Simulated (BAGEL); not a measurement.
# CH3BCl2 (BCl2Me) at B3LYP/6-31G(d) (density fitting with qzvpp-jkfit, spherical functions)

Aim: the energy change on altering one bond length of CH3BCl2 (BCl2Me) at B3LYP/6-31G* (density fitting with qzvpp-jkfit, spherical functions), from 2 runs. 

Program for the calculation: BAGEL 1.2.2.

2 further runs of the same task are left out: 2 set aside as unsound or not needed.

### 1 The molecule

CH3BCl2 has 7 atoms, charge 0, and is taken as a singlet. As SMILES, `CB(Cl)Cl`. Geometry: relaxed at GFN2-xTB.

Bond lengths: B1–Cl2 1.720 Å, B1–Cl3 1.718 Å, B1–C4 1.581 Å, C4–H5 1.090 Å, C4–H6 1.087 Å, C4–H7 1.087 Å. Angles: Cl2–B1–Cl3 118.1°, Cl2–B1–C4 120.8°, Cl3–B1–C4 121.1°, B1–C4–H5 110.0°, B1–C4–H6 112.7°, B1–C4–H7 112.3°, H5–C4–H6 106.7°, H5–C4–H7 106.3°, H6–C4–H7 108.5°.

### 2 The energy at B3LYP/6-31G(d) (density fitting with qzvpp-jkfit, spherical functions)

Input file input.json:

```json
{ "bagel": [

{
  "title": "molecule",
  "basis": "6-31gs.json",
  "df_basis": "qzvpp-jkfit",
  "angstrom": true,
  "geometry": [
    { "atom": "B", "xyz": [       0.407670,       0.714760,       0.010450 ] },
    { "atom": "Cl", "xyz": [       2.127200,       0.742520,       0.021440 ] },
    { "atom": "Cl", "xyz": [      -0.425000,       2.216380,      -0.044730 ] },
    { "atom": "C", "xyz": [      -0.380800,      -0.655270,       0.017870 ] },
    { "atom": "H", "xyz": [      -0.469810,      -1.039470,      -0.998600 ] },
    { "atom": "H", "xyz": [      -1.392140,      -0.555210,       0.403330 ] },
    { "atom": "H", "xyz": [       0.132870,      -1.423710,       0.590240 ] }
  ]
},

{ "title": "ks", "xc_func": "b3lyp" },

{ "title": "print", "file": "orbitals.molden", "orbitals": true }

]}
```

The basis set 6-31G* is read from a file made from the Basis Set Exchange's data (not shown).

Launch:

```bash
BAGEL_NUM_THREADS=1 BAGEL input.json > input.out
```

Log:

```text
* using 1 threads per process

  ===============================================================
  ===============================================================

  *** Geometry ***

  { "atom" : "B", "xyz" : [      0.770385,      1.350701,      0.019748 ] },
  { "atom" : "Cl", "xyz" : [      4.019825,      1.403159,      0.040516 ] },
  { "atom" : "Cl", "xyz" : [     -0.803134,      4.188351,     -0.084527 ] },
  { "atom" : "C", "xyz" : [     -0.719608,     -1.238281,      0.033769 ] },
  { "atom" : "H", "xyz" : [     -0.887812,     -1.964314,     -1.887081 ] },
  { "atom" : "H", "xyz" : [     -2.630763,     -1.049195,      0.762183 ] },
  { "atom" : "H", "xyz" : [      0.251088,     -2.690422,      1.115392 ] },

  Number of auxiliary basis functions:      460

  Since a DF basis is specified, we compute 2- and 3-index integrals:
    o Being stored without compression. Storage requirement is 0.018 GB

  Number of basis functions:       70
  Number of electrons      :       48

    * METHOD: MOLECULE                             0.33

  *** Kohn-Sham DFT ***

    * Removing 13222 points whose weight is below 1.00e-10
    * Grid points: 91120

  === Nuclear Repulsion ===
   181.2649745021

       - DIIS with orbital gradients will be used.

  === KS iteration (b3lyp / 6-31gs.json) ===
      0       -953.47543618          0.11998341           0.40
      1       -902.14065233          0.18865149           0.37
      2       -914.88399061          0.12773007           0.38
      3       -956.97591824          0.17050344           0.38
      4       -982.28817656          0.07281983           0.38
      5       -972.89405257          0.11258669           0.38
      6       -976.38549282          0.10619763           0.37
      7       -972.70692088          0.12040253           0.37
      8       -974.25426906          0.14331296           0.37
      9       -984.85707541          0.02764943           0.38
     10       -985.09187829          0.01994094           0.37
     11       -985.23706744          0.00312917           0.37
     12       -985.24188806          0.00112306           0.37
     13       -985.24257409          0.00023609           0.37
     14       -985.24261606          0.00008509           0.37
     15       -985.24262071          0.00003037           0.37
     16       -985.24262139          0.00000356           0.37
     17       -985.24262140          0.00000078           0.38
     18       -985.24262140          0.00000018           0.37
     19       -985.24262140          0.00000008           0.37
     20       -985.24262140          0.00000001           0.37
     21       -985.24262140          0.00000001           0.37
    * SCF iteration converged.

    * Permanent dipole moment:
           (    0.267798,     0.468694,     0.017036) a.u.

    * METHOD: KS                                   8.85

    * METHOD: PRINT                                0.03

  ===============================================================
```

Wall time 9.6 s (1 thread of Arm Neoverse N1, shared host); peak memory 0.34 GiB.

### 3 The distorted shape, same level

Input file job.json:

```json
{ "bagel" : [

{
  "title" : "molecule",
  "basis" : "6-31gs.json",
  "df_basis" : "qzvpp-jkfit",
  "angstrom" : true,
  "geometry" : [
    { "atom" : "B", "xyz" : [    0.330600,    0.830055,   -0.075427 ] },
    { "atom" : "Cl", "xyz" : [    2.050130,    0.857815,   -0.064437 ] },
    { "atom" : "Cl", "xyz" : [   -0.502070,    2.331675,   -0.130607 ] },
    { "atom" : "C", "xyz" : [   -0.457870,   -0.539975,   -0.068007 ] },
    { "atom" : "H", "xyz" : [   -0.546880,   -0.924175,   -1.084477 ] },
    { "atom" : "H", "xyz" : [   -1.469210,   -0.439915,    0.317453 ] },
    { "atom" : "H", "xyz" : [    0.132870,   -1.423710,    0.590240 ] }
  ]
},
{ "title" : "ks", "xc_func" : "b3lyp" },
{ "title" : "print", "file" : "orbitals.molden", "orbitals" : true }

]}
```

The basis set 6-31G* is read from a file made from the Basis Set Exchange's data (not shown).

Launch:

```bash
BAGEL_NUM_THREADS=1 BAGEL job.json > job.out
```

Log:

```text
* using 1 threads per process

  ===============================================================
  ===============================================================

  *** Geometry ***

  { "atom" : "B", "xyz" : [      0.624743,      1.568577,     -0.142536 ] },
  { "atom" : "Cl", "xyz" : [      3.874184,      1.621035,     -0.121768 ] },
  { "atom" : "Cl", "xyz" : [     -0.948775,      4.406227,     -0.246811 ] },
  { "atom" : "C", "xyz" : [     -0.865249,     -1.020405,     -0.128515 ] },
  { "atom" : "H", "xyz" : [     -1.033453,     -1.746438,     -2.049365 ] },
  { "atom" : "H", "xyz" : [     -2.776405,     -0.831319,      0.599899 ] },
  { "atom" : "H", "xyz" : [      0.251088,     -2.690422,      1.115392 ] },

  Number of auxiliary basis functions:      460

  Since a DF basis is specified, we compute 2- and 3-index integrals:
    o Being stored without compression. Storage requirement is 0.018 GB

  Number of basis functions:       70
  Number of electrons      :       48

    * METHOD: MOLECULE                             0.32

  *** Kohn-Sham DFT ***

    * Removing 13014 points whose weight is below 1.00e-10
    * Grid points: 91328

  === Nuclear Repulsion ===
   180.6400289565

       - DIIS with orbital gradients will be used.

  === KS iteration (b3lyp / 6-31gs.json) ===
      0       -953.71437449          0.11921208           0.42
      1       -903.23200208          0.19112522           0.38
      2       -915.29320807          0.12772673           0.38
      3       -955.98001859          0.17322094           0.38
      4       -979.44412191          0.09169940           0.37
      5       -976.92190288          0.10449125           0.37
      6       -979.98960488          0.08920739           0.37
      7       -972.19191024          0.12906829           0.37
      8       -964.87093589          0.12264320           0.37
      9       -984.96810933          0.02064130           0.38
     10       -984.99565678          0.01835465           0.38
     11       -985.21701917          0.00510645           0.38
     12       -985.22898102          0.00262811           0.37
     13       -985.23148153          0.00069733           0.38
     14       -985.23169350          0.00014864           0.37
     15       -985.23170421          0.00002995           0.37
     16       -985.23170458          0.00000478           0.37
     17       -985.23170459          0.00000249           0.37
     18       -985.23170460          0.00000047           0.38
     19       -985.23170460          0.00000015           0.38
     20       -985.23170460          0.00000006           0.38
     21       -985.23170460          0.00000001           0.38
     22       -985.23170460          0.00000000           0.38
    * SCF iteration converged.

    * Permanent dipole moment:
           (    0.285950,     0.438072,     0.034998) a.u.

    * METHOD: KS                                   9.28

    * METHOD: PRINT                                0.03

  ===============================================================
```

Run time: 9.9 s. Hardware: 1 thread of Arm Neoverse N1, shared host; peak memory 0.34 GiB.

### 4 Summary of results

At B3LYP/6-31G* (density fitting with qzvpp-jkfit, spherical functions):

| quantity | value |
| --- | --- |
| first shape: total energy | -985.24262 Eh |
| first shape: dipole moment | 1.37 D |
| first shape: HOMO energy | -8.58 eV |
| first shape: LUMO energy | -1.17 eV |
| first shape: HOMO–LUMO gap | 7.41 eV |
| distorted shape: total energy | -985.23170 Eh |
| distorted shape: dipole moment | 1.33 D |
| distorted shape: HOMO energy | -8.57 eV |
| distorted shape: LUMO energy | -1.21 eV |
| distorted shape: HOMO–LUMO gap | 7.36 eV |
| energy change with the C4–H7 bond stretched from 1.087 to 1.250 Å | 0.297 eV |

In words: With the C4–H7 bond stretched from 1.087 to 1.250 Å the energy rises by 0.30 eV (28.7 kJ/mol). The first shape isn't relaxed at this level, so the change isn't measured from a minimum.
